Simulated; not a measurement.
# ZrSiRu: from a guess to a relaxed structure, part 4 of 4

Aim: relax a trial structure of ZrSiRu and see where it ends.

DFT PBE, scalar-relativistic, plane waves, PAW.

### Step 6. Changing settings: hubbard.sites [{species: Ru, l: d, u_eff: 8.0}], hubbard.double_counting fll

File input.yaml:

```yaml
crystal:
  lattice:
    - [-1.5225059292, 1.5225059292, 5.1599128339]
    - [1.5225059292, -1.5225059292, 5.1599128339]
    - [1.5225059292, 1.5225059292, -5.1599128339]
  atoms:
    - { symbol: Zr, position: [0.6965679397, 0.6965679397, 0.0] }
    - { symbol: Si, position: [0.0032531651, 0.0032531651, 0.0] }
    - { symbol: Ru, position: [0.3887376953, 0.3887376953, 0.0] }
basis:
  ecutwfc: 420
kpoints:
  mp_grid: { grid: [22, 22, 22] }
hamiltonian:
  xc: pbe
  hubbard: { sites: [{ species: Ru, l: d, u_eff: 8.0 }], double_counting: fll }
scf:
  occupations: { method: gaussian, width: 0.1 }
output:
  forces: true
  eigenvalues: true
  stress: true
```

Launch:

```sh
dft run input.yaml --threads 1 --pin off --max-ram 2560MiB --backend cpu --events-out ev --progress --plain --runs-dir out
```

The program printed (excerpt; [...] marks lines left out):

```text
Warning: RAYON_NUM_THREADS=1 ignored (pool sized by the plan → 1); use --threads N
[...]
Zr: projections on atomic orbitals take those of the free atom [Ar 3d10] 4s2 4p6 4d2 5s2, of charge +0.00 (hamiltonian.pseudopotentials.projection_atoms); the dataset's partial waves leave at most 4.4e-6 of an orbital's norm unspanned inside its sphere
[...]
--- Stress (GPa, compression-positive) ---
       -0.514879       0.000000      -0.000000
        0.000000      -0.514879      -0.000000
       -0.000000      -0.000000      -0.777914
  P = ⅓ Tr σ = -0.6026 GPa (-6.026 kbar)
--- Band table (eV; the first three rows and the last of 834) ---
  k-point 0: bands = ["-54.2155", "-32.4724", "-24.4274", "-24.4274", "-24.0149", "-10.5783", "-10.0932", "-10.0932", "5.7789", "10.5224", "13.0574", "13.4396", "13.4396", "13.9335", "14.4224", "15.1094", "16.0725", "18.0588", "18.0588", "19.3070"]
[...]
Occupation matrices written to <dir>
```

It took 2.6 min on 1 thread of Intel Xeon Platinum 8259CL at 2.50GHz (Skylake/Cascade Lake), shared host; peak memory 1.7 GiB.

| run | ending | energy change | pressure (GPa) | gap (eV) | force (eV/Å) | cycles | time |
| --- | --- | --- | --- | --- | --- | --- | --- |
| step 5 | converged | 0 | 0.0 | 0.00 | 0.00 | - | 10 min |
| variant | converged | +2.31 eV/atom (Hubbard term changed: no physical gain or loss) | -0.6 | 0.00 | 0.39 | 10 | 2.6 min |

Changing the Hubbard U and double counting of the Hubbard term moves the energy by +2.31 eV/atom, and the pressure goes from 0.0 to -0.6 GPa and the largest force goes from 0.00 to 0.39 eV/Å. The U term adds an energy of its own, so the shift says nothing about which run is better.

### Step 7. What came out

The summary covers parts 1 to 4. Changes of volume or cell count from the first structure of part 1.

```
                              quantity                                                                       value
symmetry at the end (tolerance 0.05 Å)                                                  space group I4mm (No. 107)
                     conventional cell  a = 3.045 Å, b = 3.045 Å, c = 10.320 Å, α = 90.00°, β = 90.00°, γ = 90.00°
                                volume                                                               15.95 Å³/atom
              energy over the elements                                                               -0.62 eV/atom
                       gap on the mesh                                                                none (metal)
```

In words: The space group I4mm (No. 107) is kept, and the volume per atom shrinks by 4.3 % from the first guess. A negative formation energy is needed for stability but isn't enough; other structures and compounds were not set against it here. No finished test with a distortion of lower symmetry is shown, so the end may be a saddle point. Where forces pass 15 eV/Å atoms stand far too close, the PAW spheres overlap strongly and those numbers are rough. Other magnetic orders were not searched.
